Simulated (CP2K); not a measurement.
**SiPH5SO (SMILES OP([SiH3])S): MNDO**

What is the vertical electron affinity of SiPH5SO at MNDO? 

The calculation is run with CP2K 2026.2.

## (1) Starting point

The species is SiPH5SO (9 atoms), meant as a singlet with charge 0. SMILES: `OP([SiH3])S`. The shape is that of a GFN2-xTB optimisation. This is one conformer, not always the lowest.

Bond lengths: O1–P2 1.635 Å, P2–Si3 2.269 Å, P2–S4 2.119 Å, O1–H5 0.963 Å, Si3–H6 1.471 Å, Si3–H7 1.465 Å, Si3–H8 1.457 Å, S4–H9 1.331 Å. Some angles: O1–P2–Si3 101.3°, O1–P2–S4 102.7°, Si3–P2–S4 94.9°, P2–O1–H5 117.0°, P2–Si3–H6 110.5°, P2–Si3–H7 105.4°, P2–Si3–H8 106.7°, P2–S4–H9 95.2°, H6–Si3–H7 109.2°, H6–Si3–H8 111.6°.

## (2) Energy and gradient at MNDO

molecule.inp reads:

```
&GLOBAL
   PROJECT_NAME molecule
   RUN_TYPE ENERGY_FORCE
   PRINT_LEVEL MEDIUM
&END GLOBAL
&FORCE_EVAL
   METHOD Quickstep
   &DFT
      CHARGE 0
      MULTIPLICITY 1
      &QS
         METHOD MNDO
         EPS_DEFAULT 1.0E-10
         &SE
            &COULOMB
               CUTOFF [angstrom] 50
               RC_RANGE [angstrom] 0
            &END COULOMB
            &EXCHANGE
               CUTOFF [angstrom] 50
               RC_RANGE [angstrom] 0
            &END EXCHANGE
         &END SE
      &END QS
      &POISSON
         PERIODIC NONE
         POISSON_SOLVER ANALYTIC
      &END POISSON
      # SCF settings
      &SCF
         SCF_GUESS ATOMIC
         EPS_SCF 1.0E-06
         MAX_SCF 150
         ADDED_MOS 4
         &DIAGONALIZATION
            ALGORITHM STANDARD
         &END DIAGONALIZATION
         &MIXING
            METHOD DIRECT_P_MIXING
            ALPHA 0.4
         &END MIXING
      &END SCF
      # extra output
      &PRINT
         &MOMENTS
            PERIODIC F
            REFERENCE COM
            MAX_MOMENT 1
         &END MOMENTS
         &MO ON
            ENERGIES T
            OCCUPATION_NUMBERS T
            NDIGITS 6
            &EACH
               QS_SCF 0
            &END EACH
            ADD_LAST NUMERIC
         &END MO
         &HIRSHFELD OFF
         &END HIRSHFELD
      &END PRINT
   &END DFT
   # structure
   &SUBSYS
      # vacuum box
      &CELL
         ABC [angstrom] 20.6 19.6 18.7
         PERIODIC NONE
      &END CELL
      &COORD
         UNIT bohr
         O     -0.8711637     1.9607420    -2.9052271
         P     -1.7454077    -0.4101651    -1.1282421
         Si     2.0282808    -1.7370929     0.4164200
         S     -2.8842512     1.4019122     2.2572590
         H      0.4248104     3.0531549    -2.2448435
         H      3.3862002     0.3744492     1.6114073
         H      3.4592382    -2.6089370    -1.7862258
         H      1.4824712    -3.7429049     2.2210518
         H     -5.2801971     1.7088226     1.5584004
      &END COORD
      &TOPOLOGY
         &CENTER_COORDINATES
         &END CENTER_COORDINATES
      &END TOPOLOGY
   &END SUBSYS
   # extra output
   &PRINT
      &FORCES ON
      &END FORCES
   &END PRINT
&END FORCE_EVAL
```

Command:

```bash
$ OMP_NUM_THREADS=1 cp2k.psmp -i molecule.inp > molecule.out 2>&1
```

The program printed:

```text
CP2K| version string:                                       CP2K version 2026.2
[...]
 GLOBAL| Method name                                                        CP2K
[...]
 GLOBAL| Run type                                                   ENERGY_FORCE
[...]
                             - Atoms:                                          9
[...]
                             - Spherical basis functions:                     21
[...]
 Number of electrons:                                                         26
[...]
     1 P_Mix/Diag. 0.40E+00    0.0     0.85615677       -27.1301405771 -2.71E+01
[...]
    21 DIIS/Diag.  0.93E-07    0.0     0.00000039       -31.8335938808 -2.25E-12
  *** SCF run converged in    21 steps ***
  Core-core repulsion energy [eV]:                           1480.17099687315613
  Core Hamiltonian energy [eV]:                             -1375.39838678113483
  Two-electron integral energy [eV]:                        -1942.01750543136654
  Electronic energy [eV]:                                   -2346.40713949681822
  Total energy [eV]:                                         -866.23614262366198
  Atomic reference energy [eV]:                               863.94779865733335
  Heat of formation [kcal/mol]:                               -52.77046967235236
[...]
 SE_DIPOLE| Moment [Debye]         -2.71547998       0.46302025      -1.23174015
 SE_DIPOLE| Derivative [a.u.]       0.00000000       0.00000000       0.00000000
 ENERGY| Total FORCE_EVAL ( QS ) energy [hartree]            -31.833593880781422
 FORCES| Atomic forces [hartree/bohr]
 FORCES|   Atom     x               y               z               |f|
 FORCES|      1 -3.75100523E-03 -9.57752331E-03  1.34157056E-02   1.69050333E-02
 FORCES|      2  2.90798325E-02  5.43469540E-02  4.04556138E-02   7.37284529E-02
 FORCES|      3  1.46733838E-02 -1.15091090E-02  4.58951219E-03   1.92049838E-02
 FORCES|      4 -1.11375893E-02 -2.42482594E-02 -5.60838742E-02   6.21081712E-02
 FORCES|      5 -1.58015354E-02 -1.65387376E-02 -3.22206386E-03   2.30997848E-02
 FORCES|      6 -1.88918916E-02 -2.53620963E-02 -1.56330014E-02   3.52779000E-02
 FORCES|      7 -1.78141380E-02  9.88960403E-03  2.68865716E-02   3.37347820E-02
 FORCES|      8  6.43788064E-03  2.30873774E-02 -2.15020865E-02   3.21995812E-02
 FORCES|      9  1.72050627E-02 -8.82099473E-05  1.10936228E-02   2.04716983E-02
 FORCES| Sum    -8.04911693E-16  2.77555756E-16  3.81639165E-16
 FORCES| Total atomic force                                       9.33042594E-16
[...]
```

Wall time 1.5 s (1 thread of AMD EPYC 7R43 (Zen 3), shared host); peak memory 0.18 GiB.

## (3) The doublet anion

calc.inp reads:

```
&global
  project_name calc
  run_type ENERGY_FORCE
  print_level MEDIUM
&end global
&force_eval
  method QS
  &dft
    charge -1
    multiplicity 2
    lsd T
    &qs
      method MNDO
      eps_default 1.0E-10
      &se
        &coulomb
          cutoff [angstrom] 50
          rc_range [angstrom] 0
        &end coulomb
        &exchange
          cutoff [angstrom] 50
          rc_range [angstrom] 0
        &end exchange
      &end se
    &end qs
    &poisson
      periodic NONE
      poisson_solver ANALYTIC
    &end poisson
    &scf
      scf_guess ATOMIC
      eps_scf 1.0E-06
      max_scf 80
      added_mos 2
      &diagonalization
        algorithm STANDARD
      &end diagonalization
      &mixing
        method DIRECT_P_MIXING
        alpha 0.4
      &end mixing
    &end scf
    &print
      &moments
        periodic F
        reference COM
        max_moment 1
      &end moments
      &mo ON
        energies T
        occupation_numbers T
        ndigits 6
        &each
          qs_scf 0
        &end each
        add_last NUMERIC
      &end mo
      &hirshfeld OFF
      &end hirshfeld
    &end print
  &end dft
  &subsys
    &cell
      abc [angstrom] 20.6 19.6 18.7
      periodic NONE
    &end cell
    &coord
      UNIT bohr
      O     -0.8711637     1.9607420    -2.9052271
      P     -1.7454077    -0.4101651    -1.1282421
      Si     2.0282808    -1.7370929     0.4164200
      S     -2.8842512     1.4019122     2.2572590
      H      0.4248104     3.0531549    -2.2448435
      H      3.3862002     0.3744492     1.6114073
      H      3.4592382    -2.6089370    -1.7862258
      H      1.4824712    -3.7429049     2.2210518
      H     -5.2801971     1.7088226     1.5584004
    &end coord
    &topology
      &center_coordinates
      &end center_coordinates
    &end topology
  &end subsys
  &print
    &forces ON
    &end forces
  &end print
&end force_eval
```

Command:

```bash
$ OMP_NUM_THREADS=1 cp2k.psmp -i calc.inp -o calc.out
```

The program printed:

```text
CP2K| version string:                                       CP2K version 2026.2
[...]
 GLOBAL| Method name                                                        CP2K
[...]
 GLOBAL| Run type                                                   ENERGY_FORCE
[...]
                             - Atoms:                                          9
[...]
                             - Spherical basis functions:                     21
[...]
 Number of electrons:                                                         14
[...]
     1 P_Mix/Diag. 0.40E+00    0.0     0.44304721       -27.3772693613 -2.74E+01
[...]
    32 DIIS/Diag.  0.11E-06    0.0     0.00000027       -31.8681939301 -2.23E-11
  *** SCF run converged in    32 steps ***
  Core-core repulsion energy [eV]:                           1480.17099687315613
  Core Hamiltonian energy [eV]:                             -1407.71582972807664
  Two-electron integral energy [eV]:                        -1879.26564998675076
  Electronic energy [eV]:                                   -2347.34865472145248
  Total energy [eV]:                                         -867.17765784829612
  Atomic reference energy [eV]:                               863.94779865733335
  Heat of formation [kcal/mol]:                               -74.48232826471487
[...]
 SE_DIPOLE| Moment [Debye]         -2.56142224       0.10038597      -0.40569871
 SE_DIPOLE| Derivative [a.u.]       0.00000000       0.00000000       0.00000000
 ENERGY| Total FORCE_EVAL ( QS ) energy [hartree]            -31.868193930143086
 FORCES| Atomic forces [hartree/bohr]
 FORCES|   Atom     x               y               z               |f|
 FORCES|      1 -4.74210648E-04 -5.05568896E-03 -1.03317354E-03   5.18192186E-03
 FORCES|      2  4.56521184E-02  3.68975559E-02  2.71866125E-02   6.46889283E-02
 FORCES|      3 -2.09148613E-02  2.99632117E-03 -8.96459505E-03   2.29515431E-02
 FORCES|      4 -2.15422419E-02 -1.08454662E-02 -2.76785375E-02   3.67123108E-02
 FORCES|      5 -1.81505973E-02 -1.93117429E-02  2.80660752E-03   2.66507907E-02
 FORCES|      6 -8.94722301E-03 -2.54046184E-02 -1.18120850E-02   2.94104197E-02
 FORCES|      7 -6.27943396E-03  4.56068402E-03  2.58094042E-02   2.69510014E-02
 FORCES|      8  1.32370808E-02  1.63763832E-02 -1.66038982E-02   2.68159592E-02
 FORCES|      9  1.74193690E-02 -2.13427910E-04  1.02896651E-02   2.02325771E-02
 FORCES| Sum    -1.08246745E-15  8.32667268E-17 -3.67761377E-16
 FORCES| Total atomic force                                       1.14626243E-15
[...]
```

Run time: 1.5 s. Hardware: 1 thread of AMD EPYC 7R43 (Zen 3), shared host; peak memory 0.18 GiB.

## (4) What came out

At MNDO:

```
                                                  quantity           value
                             singlet SiPH5SO: total energy    -31.83359 Eh
                            singlet SiPH5SO: dipole moment          3.02 D
                              singlet SiPH5SO: HOMO energy        -9.93 eV
                              singlet SiPH5SO: LUMO energy        -0.63 eV
                            singlet SiPH5SO: HOMO–LUMO gap         9.30 eV
singlet SiPH5SO: heat of formation at this unrelaxed shape  -52.8 kcal/mol
                 singlet SiPH5SO: largest force on an atom      3.791 eV/Å
                               doublet anion: total energy    -31.86819 Eh
         doublet anion: HOMO energy (highest over α and β)        -1.27 eV
          doublet anion: LUMO energy (lowest over α and β)         5.34 eV
  doublet anion: heat of formation at this unrelaxed shape  -74.5 kcal/mol
                   doublet anion: largest force on an atom      3.326 eV/Å
         vertical electron affinity (to the doublet anion)        0.942 eV
```

What this shows: At fixed nuclei the extra electron is bound by 0.94 eV (21.7 kcal/mol). The largest force (singlet SiPH5SO) is 3.79 eV/Å: the shape isn't a stationary point for this species at this level. A minimal valence basis can't be trusted even for the sign of an electron affinity.
